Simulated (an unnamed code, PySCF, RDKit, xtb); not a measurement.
# Solving SiPH5O2, step by step, part 2 of 2

Given the formula SiPH5O2 and nothing else, which arrangement of the atoms is the most stable in the gas at 298.15 K, and what are its properties?

xtb, the unnamed code and PySCF; isolated molecules. The steps go on from the part before.

### 11 c279b at CCSD(T)/def2-SVP

input.yaml

```yaml
crystal:
  periodic: [false, false, false]
  atoms:
    - symbol: O
      position_ang: [-1.223122, -0.867114, 2.367501]
    - symbol: O
      position_ang: [-3.084082, 0.262208, 0.674562]
    - symbol: P
      position_ang: [-2.921310, 1.927228, 0.671249]
    - symbol: Si
      position_ang: [-1.944725, -0.942610, 0.872736]
    - symbol: H
      position_ang: [-1.767907, -1.078018, 3.135147]
    - symbol: H
      position_ang: [-0.839950, -0.754160, -0.099062]
    - symbol: H
      position_ang: [-2.685182, -2.214923, 0.677312]
    - symbol: H
      position_ang: [-1.756800, 2.061579, -0.168008]
    - symbol: H
      position_ang: [-2.118072, 2.099169, 1.853816]
basis:
  gaussian: {orbitals: def2-SVP}
correlation: {method: ccsd_t, frozen_orbitals: {Si: 5, O: 1, P: 5, H: 0}}
```

Command:

```
$ dft run input.yaml --threads 1 --pin off --max-ram 2610MiB --events-out events.jsonl --progress --plain --runs-dir runs
```

The log of the run, shortened:

```text
Warning: RAYON_NUM_THREADS=1 ignored (pool sized by the plan → 1); use --threads N
Functional definition: HF
  name "HF"
[...]
839 factors; integrals over basis functions are off by at most 1.1e-3 eV
[...]
mean field -21281.32801225 eV, -782.0743794480 hartree, gradient 2.0e-6 eV, S^2 0.000000; 0 other end points of the search recorded, 0 dependent functions left out
12 core orbitals not correlated: weight in the atoms' cores, before any rotation towards them, 1.000 or more for the frozen orbitals, at most 0.000 for the correlated occupied ones
reference -21281.32801225 eV, -782.0743794480 hartree; 13, 13 occupied and 64, 64 virtual orbitals, 839 factors
second order -15.96930784 eV of doubles, -0.00000000 eV of singles
cycle   1  -16.56761704 eV  change   -6.0e-1 eV  update   1.0e-1
[...]
cycle   9  -17.15767775 eV  change   -1.7e-5 eV  update   2.1e-5
perturbative correction -0.39283750 eV, -0.0144365119 hartree
Total energy: -21298.87852750 eV, -782.7193489872 hartree
```

Wall time 6.6 s (1 thread of Intel Xeon at 2.70GHz, shared host).

### 12 The ranking

Energies in kcal/mol from c208a; G adds the thermal terms to the CCSD(T)/def2-SVP + MP2/def2-TZVPP - MP2/def2-SVP energy. The columns left of the relaxed level are at the tight-binding geometries.

| label | SMILES | spin | GFN2-xTB | HF/STO-3G | r2SCAN-D4/def2-SVP | B3LYP-D3(BJ)/def2-SVP | HF/def2-SVP | MP2/def2-SVP | CCSD(T)/def2-SVP + MP2/def2-TZVPP - MP2/def2-SVP | G | share at equilibrium | T1 |
| --- | --- | --- | --- | --- | --- | --- | --- | --- | --- | --- | --- | --- |
| c208a | O[SiH](O)P | singlet | 0.0 | 0.0 | 0.0 | 0.0 | 0.0 | 0.0 | 0.0 | 0.0 | 100.0 % | 0.012 |
| c279c | O[SiH2]OP | singlet | -22.2 | 7.6 | 12.9 | 8.6 | 5.3 | 9.4 | 8.0 | 6.6 | < 0.1 % | 0.012 |
| c279b | O[SiH2]OP | singlet | -21.2 | 8.6 | 12.4 | 7.5 | 4.6 | 8.2 | 7.5 | 6.6 | < 0.1 % | 0.012 |

Lowest found: c208a, `O[SiH](O)P`, a singlet of point group C1. Bond lengths: O1–Si4 1.666 Å, O2–Si4 1.666 Å, P3–Si4 2.263 Å, O1–H5 0.965 Å, Si4–H6 1.486 Å, O2–H7 0.965 Å, P3–H8 1.430 Å, P3–H9 1.429 Å. Some angles: O1–Si4–O2 113.0°, O1–Si4–P3 103.3°, O2–Si4–P3 110.0°, O1–Si4–H6 111.2°, O2–Si4–H6 103.6°, P3–Si4–H6 116.0°, Si4–O1–H5 116.8°, Si4–O2–H7 116.5°, Si4–P3–H8 93.1°, Si4–P3–H9 93.8°.

```xyz
9

O    -2.2995   -1.1927    3.7121
O    -3.1851   -0.3461    1.2177
P     0.0031   -0.5777    1.7232
Si   -2.1135   -1.3042    2.0597
H    -3.1215   -1.5386    4.0816
H    -2.4161   -2.6759    1.5758
H    -3.0918    0.6079    1.3324
H     0.0903   -1.1857    0.4320
H     0.5934   -1.6902    2.3976
```

### 13 Density, orbitals and dipole (PBE0/def2-TZVPD)

input.yaml

```yaml
crystal:
  periodic: [false, false, false]
  atoms:
    - {symbol: O, position_ang: [-2.299453, -1.192738, 3.712051]}
    - {symbol: O, position_ang: [-3.185066, -0.346073, 1.217700]}
    - {symbol: P, position_ang: [0.003100, -0.577663, 1.723157]}
    - {symbol: Si, position_ang: [-2.113538, -1.304182, 2.059728]}
    - {symbol: H, position_ang: [-3.121492, -1.538628, 4.081557]}
    - {symbol: H, position_ang: [-2.416060, -2.675908, 1.575784]}
    - {symbol: H, position_ang: [-3.091766, 0.607916, 1.332412]}
    - {symbol: H, position_ang: [0.090253, -1.185705, 0.432048]}
    - {symbol: H, position_ang: [0.593406, -1.690210, 2.397608]}
basis:
  gaussian: {orbitals: def2-TZVPD}
hamiltonian: {xc: pbe0}
output: {forces: true, orbitals: {seedname: orbitals}}
```

Command:

```
$ dft run input.yaml --threads 1 --pin off --max-ram 2610MiB --events-out events.jsonl --progress --plain --runs-dir runs
```

The log of the run, shortened:

```text
Warning: RAYON_NUM_THREADS=1 ignored (pool sized by the plan → 1); use --threads N
Functional definition: PBE0
  name "PBE0"
[...]
1211 factors; their error is unknown
[...]
mean field -21335.94787732 eV, -784.0816224667 hartree, gradient 3.1e-5 eV, S^2 0.000000; 0 other end points of the search recorded, 0 dependent functions left out
[...]
reference -21335.94791957 eV, -784.0816240193 hartree; 25, 25 occupied and 186, 186 virtual orbitals, 1211 factors
Total energy: -21335.94791957 eV, -784.0816240193 hartree
Atom 0 at    -2.299453    -1.192738     3.712051 Å, force    -0.179641    -0.158022    -0.521651 eV/Å
Atom 1 at    -3.185066    -0.346073     1.217700 Å, force     0.430155    -0.106323     0.342927 eV/Å
Atom 2 at     0.003100    -0.577663     1.723157 Å, force    -0.111178    -0.244379    -0.028817 eV/Å
Atom 3 at    -2.113538    -1.304182     2.059728 Å, force    -0.220972     0.421191     0.227233 eV/Å
Atom 4 at    -3.121492    -1.538628     4.081557 Å, force     0.250003     0.102993    -0.113958 eV/Å
Atom 5 at    -2.416060    -2.675908     1.575784 Å, force    -0.018371     0.082562     0.041664 eV/Å
Atom 6 at    -3.091766     0.607916     1.332412 Å, force    -0.027811    -0.287285    -0.027544 eV/Å
Atom 7 at     0.090253    -1.185705     0.432048 Å, force    -0.028122     0.065346     0.174345 eV/Å
Atom 8 at     0.593406    -1.690210     2.397608 Å, force    -0.094064     0.123917    -0.094199 eV/Å
Dipole moment:    -0.147092    -0.046747     0.068187 e Å
```

Wall time 20 s (1 thread of Intel Xeon at 2.70GHz, shared host).

### 14 Frequencies after a tight-binding relaxation (GFN2-xTB)

start.xyz

```xyz
9
c208a
O     -2.299453    -1.192738     3.712051
O     -3.185066    -0.346073     1.217700
P      0.003100    -0.577663     1.723157
Si    -2.113538    -1.304182     2.059728
H     -3.121492    -1.538628     4.081557
H     -2.416060    -2.675908     1.575784
H     -3.091766     0.607916     1.332412
H      0.090253    -1.185705     0.432048
H      0.593406    -1.690210     2.397608
```

Command:

```
$ xtb start.xyz --gfn 2 --ohess tight
```

The log of the run, shortened:

```text
* xtb version 6.7.1
[...]
          :  # basis functions                  33          :
[...]
          :  # electrons                        26          :
[...]
          :  Hamiltonian                  GFN2-xTB          :
[...]
          :  net charge                          0          :
          :  unpaired electrons                  0          :
[...]
   *** convergence criteria satisfied after 12 iterations ***
[...]
   *** GEOMETRY OPTIMIZATION CONVERGED AFTER 14 ITERATIONS ***
[...]
   *** convergence criteria satisfied after 3 iterations ***
[...]
         ::                     SUMMARY                     ::
         :::::::::::::::::::::::::::::::::::::::::::::::::::::
         :: total energy             -15.018646505713 Eh    ::
         :: gradient norm              0.000396661194 Eh/a0 ::
         :: HOMO-LUMO gap              4.986161040649 eV    ::
         ::.................................................::
         :: SCC energy               -15.118135323347 Eh    ::
         :: -> isotropic ES            0.064333827980 Eh    ::
         :: -> anisotropic ES          0.000094372635 Eh    ::
         :: -> anisotropic XC         -0.000074125659 Eh    ::
         :: -> dispersion             -0.005132643524 Eh    ::
         :: repulsion energy           0.099488817634 Eh    ::
         :: add. restraining           0.000000000000 Eh    ::
         :: total charge              -0.000000000000 e     ::
         :::::::::::::::::::::::::::::::::::::::::::::::::::::
[...]
        13        2.0000           -0.3748788             -10.2010 (HOMO)
        14                         -0.1916409              -5.2148 (LUMO)
[...]
molecular dipole:
                 x           y           z       tot (Debye)
 q only:       -0.548      -0.061       0.067
   full:       -0.587      -0.133       0.103       1.553
molecular quadrupole (traceless):
[...]
          | TOTAL ENERGY              -15.018646505716 Eh   |
          | TOTAL ENTHALPY            -14.957405275024 Eh   |
          | TOTAL FREE ENERGY         -14.996325704405 Eh   |
          | GRADIENT NORM               0.000396665273 Eh/α |
[...]
```

### 15 Electronic excitations (TD-B3LYP/def2-SVPD)

An in-house driver calls PySCF's response routines at TD-B3LYP/def2-SVPD; it has no typed input.

The log of the run:

```text
coarse grid: 8520 points
cycle   1  E = -783.8553926173  dE =  2.943e-01  |g| = 9.689e-01  |ddm| = 3.337e+00
cycle   2  E = -783.4584276830  dE =  3.970e-01  |g| = 1.714e+00  |ddm| = 2.294e+00
cycle   3  E = -784.0314507106  dE = -5.730e-01  |g| = 7.288e-02  |ddm| = 1.480e+00
cycle   4  E = -784.0326964086  dE = -1.246e-03  |g| = 2.913e-02  |ddm| = 1.652e-01
cycle   5  E = -784.0329504695  dE = -2.541e-04  |g| = 9.037e-03  |ddm| = 6.166e-02
cycle   6  E = -784.0329701505  dE = -1.968e-05  |g| = 3.451e-03  |ddm| = 1.408e-02
cycle   7  E = -784.0329722617  dE = -2.111e-06  |g| = 8.317e-04  |ddm| = 3.548e-03
final grid: 73128 points
cycle   8  E = -784.1393682141  dE = -1.413e-05  |g| = 1.211e-03  |ddm| = 2.519e-02
cycle   9  E = -784.1393680766  dE =  1.374e-07  |g| = 1.577e-03  |ddm| = 3.564e-03
cycle  10  E = -784.1393685901  dE = -5.135e-07  |g| = 3.292e-04  |ddm| = 1.766e-03
cycle  11  E = -784.1393686096  dE = -1.950e-08  |g| = 1.053e-04  |ddm| = 5.056e-04
cycle  12  E = -784.1393686129  dE = -3.300e-09  |g| = 2.140e-05  |ddm| = 2.086e-04
cycle  13  E = -784.1393686130  dE = -1.010e-10  |g| = 8.867e-06  |ddm| = 3.595e-05
converged SCF energy = -784.1393686130

Static polarisability (au): isotropic 63.130, principal 56.969 58.288 74.134

Singlet excitations
state   eV       nm        f      main configurations
  1   6.1396    201.9   0.01198   H->L 0.94
  2   6.3237    196.1   0.00597   H->L+1 0.92
  3   6.9934    177.3   0.02680   H->L+3 0.69, H->L+2 0.26
  4   7.1737    172.8   0.00956   H->L+4 0.95
  5   7.2009    172.2   0.28011   H->L+2 0.60, H->L+3 0.20, H-1->L 0.10
  6   7.4197    167.1   0.10440   H-1->L 0.83
  7   7.7414    160.2   0.04552   H-2->L 0.84
  8   7.8331    158.3   0.00388   H-1->L+1 0.42, H-3->L 0.34, H->L+5 0.08

Triplet excitations (Tamm-Dancoff, eV): 5.5021 5.7318 6.3018
```

The roots found:

| excited state | energy (eV) | strength |
| --- | --- | --- |
| 1 | 6.140 | 0.0120 |
| 2 | 6.324 | 0.0060 |
| 3 | 6.993 | 0.0268 |
| 4 | 7.174 | 0.0096 |
| 5 | 7.201 | 0.2801 |
| 6 | 7.420 | 0.1044 |
| 7 | 7.741 | 0.0455 |
| 8 | 7.833 | 0.0039 |

### 16 NMR shieldings (GIAO PBE0/pcSseg-1)

An in-house driver calls PySCF's response routines at GIAO PBE0/pcSseg-1; it has no typed input.

The log of the run:

```text
coarse grid: 8520 points
cycle   1  E = -783.7404251196  dE =  2.875e-01  |g| = 9.411e-01  |ddm| = 2.641e+00
cycle   2  E = -783.5292217382  dE =  2.112e-01  |g| = 1.423e+00  |ddm| = 1.718e+00
cycle   3  E = -783.8959715349  dE = -3.667e-01  |g| = 6.261e-02  |ddm| = 1.182e+00
cycle   4  E = -783.8968262107  dE = -8.547e-04  |g| = 1.949e-02  |ddm| = 9.014e-02
cycle   5  E = -783.8969146851  dE = -8.847e-05  |g| = 6.715e-03  |ddm| = 3.430e-02
cycle   6  E = -783.8969225805  dE = -7.895e-06  |g| = 2.794e-03  |ddm| = 7.933e-03
final grid: 73128 points
cycle   7  E = -783.9387509338  dE = -1.165e-05  |g| = 8.083e-03  |ddm| = 1.635e-02
cycle   8  E = -783.9387369850  dE =  1.395e-05  |g| = 1.210e-02  |ddm| = 1.272e-02
cycle   9  E = -783.9387617879  dE = -2.480e-05  |g| = 6.657e-04  |ddm| = 7.591e-03
cycle  10  E = -783.9387618754  dE = -8.755e-08  |g| = 1.817e-04  |ddm| = 8.419e-04
cycle  11  E = -783.9387618804  dE = -4.979e-09  |g| = 8.076e-05  |ddm| = 1.705e-04
cycle  12  E = -783.9387618816  dE = -1.240e-09  |g| = 9.373e-06  |ddm| = 7.958e-05
cycle  13  E = -783.9387618817  dE = -2.228e-11  |g| = 2.492e-06  |ddm| = 1.586e-05
converged SCF energy = -783.9387618817

GIAO shielding tensors (ppm)
atom      isotropic    diamagn.    paramagn.     s11        s22        s33       span
  0 O      259.053     383.088    -124.035    217.580    276.712    282.866     65.286
  1 O      253.991     390.699    -136.707    210.913    273.932    277.129     66.217
  2 P      581.717     969.484    -387.767    527.110    594.279    623.763     96.653
  3 Si     351.395     877.512    -526.117    330.280    345.071    378.835     48.555
  4 H       29.094      25.346       3.748     21.985     23.214     42.083     20.099
  5 H       25.768      28.282      -2.514     22.475     23.390     31.438      8.963
  6 H       29.302      32.439      -3.137     22.762     24.969     40.173     17.411
  7 H       29.758      32.302      -2.544     25.109     26.844     37.321     12.212
  8 H       29.496      29.492       0.003     24.580     26.794     37.113     12.533
```

Isotropic shieldings, averaged over atoms that the bond graph makes equivalent (absolute, not shifts):

| atoms | shielding (ppm) |
| --- | --- |
| O1, O2 | 256.5 |
| P3 | 581.7 |
| Si4 | 351.4 |
| H5, H7 | 29.20 |
| H6 | 25.77 |
| H8, H9 | 29.63 |

### 17 The cation at the same geometry (PBE0/def2-TZVPD)

input.yaml, as its differences from that of step 13:

```diff
@@ -14,3 +14,4 @@
   gaussian: {orbitals: def2-TZVPD}
+total_charge: 1
+magnetization: {spin_polarized: true, initial_magnetization: 1}
 hamiltonian: {xc: pbe0}
-output: {forces: true, orbitals: {seedname: orbitals}}
```

Command:

```
$ dft run input.yaml --threads 1 --pin off --max-ram 2610MiB --events-out events.jsonl --progress --plain --runs-dir runs
```

The log of the run:

```text
Warning: RAYON_NUM_THREADS=1 ignored (pool sized by the plan → 1); use --threads N
[... 2 set-up lines as earlier in the session ...]
  parameter a = 0.25
  parameter kappa = 0.804
  parameter beta = 0.06672455060314922
  exchange = (1 - a)*pbe_x(kappa = kappa, mu = beta*pi^2/3) + a*exact_x
  correlation = pbe_c(beta = beta)
1211 factors; their error is unknown
mean field evaluation 1: about -21308.2242 eV, gradient 7.4e1 eV
mean field evaluation 2: about -21144.6530 eV, gradient 1.7e2 eV
mean field evaluation 4: about -21325.6399 eV, gradient 1.1e1 eV
mean field evaluation 8: about -21326.2587 eV, gradient 2.9e-1 eV
mean field evaluation 16: about -21326.3013 eV, gradient 2.3e-3 eV
mean field -21326.30128242 eV, -783.7271166427 hartree, gradient 7.1e-5 eV, S^2 0.758654; 2 other end points of the search recorded, 0 dependent functions left out
reference -21326.30132286 eV, -783.7271181288 hartree; 25, 24 occupied and 186, 187 virtual orbitals, 1211 factors
Total energy: -21326.30132286 eV, -783.7271181288 hartree
```

Wall time 20 s (1 thread of Intel Xeon at 2.70GHz, shared host); peak memory 0.61 GiB.

Difference from the parent: 9.65 eV.

### 18 The anion at the same geometry (PBE0/def2-TZVPD)

input.yaml, as its differences from that of step 17:

```diff
@@ -13,5 +13,11 @@
 basis:
-  gaussian: {orbitals: def2-TZVPD}
-total_charge: 1
-magnetization: {spin_polarized: true, initial_magnetization: 1}
-hamiltonian: {xc: pbe0}
+  gaussian:
+    orbitals: def2-TZVPD
+magnetization:
+  spin_polarized: true
+  initial_magnetization: 1
+total_charge: -1
+hamiltonian:
+  xc: pbe0
+scf:
+  lower_state_search: off
```

Command:

```
$ dft run input.yaml --threads 1 --pin off --max-ram 2610MiB --events-out events.jsonl --progress --plain --runs-dir runs
```

The log of the run, shortened:

```text
Warning: RAYON_NUM_THREADS=1 ignored (pool sized by the plan → 1); use --threads N
[... 2 set-up lines as earlier in the session ...]
[...]
1211 factors; their error is unknown
[...]
mean field -21335.24499629 eV, -784.0557920653 hartree, gradient 5.3e-6 eV, S^2 0.750376; 0 other end points of the search recorded, 0 dependent functions left out
reference -21335.24503148 eV, -784.0557933583 hartree; 26, 25 occupied and 185, 186 virtual orbitals, 1211 factors
Total energy: -21335.24503148 eV, -784.0557933583 hartree
Checks for a lower state left out: stability, starts, cluster_reference, orbital_swaps, neighbouring_geometries, increment
```

Run time: 12 s. Hardware: 1 thread of Intel Xeon at 2.70GHz, shared host; peak memory 0.55 GiB.

Parent less the species with the added electron: -0.70 eV. The extra electron isn't bound at this geometry, so the number measures the basis, not the molecule.

### 19 The triplet at the same geometry (PBE0/def2-TZVPD)

input.yaml, as its differences from that of step 18:

```diff
@@ -17,7 +17,4 @@
   spin_polarized: true
-  initial_magnetization: 1
-total_charge: -1
+  initial_magnetization: 2
 hamiltonian:
   xc: pbe0
-scf:
-  lower_state_search: off
```

Command:

```
$ dft run input.yaml --threads 1 --pin off --max-ram 2610MiB --events-out events.jsonl --progress --plain --runs-dir runs
```

The log of the run, shortened:

```text
Warning: RAYON_NUM_THREADS=1 ignored (pool sized by the plan → 1); use --threads N
[... 7 set-up lines as earlier in the session ...]
1211 factors; their error is unknown
mean field evaluation 1: about -21318.4475 eV, gradient 5.5e1 eV
mean field evaluation 2: about -21202.8434 eV, gradient 1.5e2 eV
mean field evaluation 4: about -21328.4289 eV, gradient 1.6e1 eV
mean field evaluation 8: about -21330.5041 eV, gradient 3.7e-1 eV
mean field evaluation 16: about -21330.5584 eV, gradient 5.3e-2 eV
mean field evaluation 32: about -21330.5599 eV, gradient 1.4e-4 eV
mean field -21330.55985481 eV, -783.8836162914 hartree, gradient 1.1e-5 eV, S^2 2.007219; 6 other end points of the search recorded, 0 dependent functions left out
reference -21330.55990831 eV, -783.8836182578 hartree; 26, 24 occupied and 185, 187 virtual orbitals, 1211 factors
Total energy: -21330.55990831 eV, -783.8836182578 hartree
```

It took 50 s on 1 thread of Intel Xeon at 2.70GHz, shared host; peak memory 0.87 GiB.

It lies 5.39 eV above the singlet.

### 20 Stability of the closed-shell solution (PBE0/def2-SVP)

geometry.xyz

```xyz
9
H5O2PSi
O     -2.299453    -1.192738     3.712051
O     -3.185066    -0.346073     1.217700
P      0.003100    -0.577663     1.723157
Si    -2.113538    -1.304182     2.059728
H     -3.121492    -1.538628     4.081557
H     -2.416060    -2.675908     1.575784
H     -3.091766     0.607916     1.332412
H      0.090253    -1.185705     0.432048
H      0.593406    -1.690210     2.397608
```

input.py

```python
# O[SiH](O)P
from pyscf import gto, dft

mol = gto.M(
    atom='geometry.xyz',
    max_memory=1860,
    spin=0,
    verbose=3,
    basis='def2-svp',
    charge=0,
)

ks = dft.RKS(mol, xc='pbe0')
ks = ks.density_fit(auxbasis='def2-universal-jkfit')
ks.max_cycle = 100
ks.grids.level = 3
ks.kernel()
if not ks.converged:
    ks = ks.newton().run(ks.mo_coeff, ks.mo_occ)

energy = ks.e_tot
print('E = %.10f Eh' % energy)
mo_i, mo_e, stable_i, stable_e = ks.stability(internal=True, external=True, return_status=True)
print('stable: internal', stable_i, 'external', stable_e)
```

Command:

```
$ OMP_NUM_THREADS=1 python input.py
```

The log of the run:

```text
converged SCF energy = -783.658196915197
E = -783.6581969152 Eh
<class 'pyscf.df.df_jk.DFRKS'> wavefunction is stable in the internal stability analysis
<class 'pyscf.df.df_jk.DFRKS'> wavefunction is stable in the real -> complex stability analysis
<class 'pyscf.df.df_jk.DFRKS'> wavefunction is stable in the RHF/RKS -> UHF/UKS stability analysis
stable: internal True external True
```

### 21 Outcome

What follows sums up all 2 parts.

| quantity | value |
| --- | --- |
| lowest structure found | O[SiH](O)P, singlet, C1 |
| next finalist | O[SiH2]OP, singlet, 6.6 kcal/mol higher in G |
| share at equilibrium, among the finalists | 100.0 % |
| funnel | 34 starts, 31 minima at GFN2-xTB, 15 screening runs, 3 relaxed, 3 ranked |
| harmonic wavenumbers, lowest and highest (B3LYP-D3(BJ)/def2-SVP) | 129 and 3861 cm⁻¹ |
| rotational constants, same geometry | 0.2056, 0.1016, 0.07604 cm⁻¹ |
| dipole moment (PBE0/def2-TZVPD) | 0.81 D |
| HOMO energy (PBE0/def2-TZVPD) | -7.53 eV |
| LUMO energy (PBE0/def2-TZVPD) | -0.30 eV |
| HOMO–LUMO gap (PBE0/def2-TZVPD) | 7.23 eV |
| lowest excitation (TD-B3LYP/def2-SVPD) | 6.14 eV (f = 0.012) |
| strongest of the states computed, same level | 7.20 eV (f = 0.280) |
| lowest triplet excitation, same level, Tamm-Dancoff | 5.50 eV |
| vertical ionisation energy | 9.65 eV |
| vertical electron affinity | -0.70 eV (unbound: the value depends on the basis) |
| vertical triplet less singlet | +5.39 eV |

In words: The lowest structure found is `O[SiH](O)P`. The margin of 6.6 kcal/mol over the next finalist is beyond the usual error of the last level; it says nothing of structures that weren't ranked. HF/STO-3G, r2SCAN-D4/def2-SVP, B3LYP-D3(BJ)/def2-SVP, HF/def2-SVP and MP2/def2-SVP already put its bonding pattern lowest among the structures in one piece; GFN2-xTB favours the singlet [O][PH2][O][SiH3] ‡ (c773b, not a finalist). One minimum inside the window was never screened. The search is not exhaustive (a finite list of starts, one conformer a finalist), so a lower isomer can't be ruled out. Patterns outside the rules of the enumeration were met only by chance.

‡ marks the bonded skeleton alone, with all bonds drawn single: no Lewis structure was assigned that passes a check against the bond lengths.
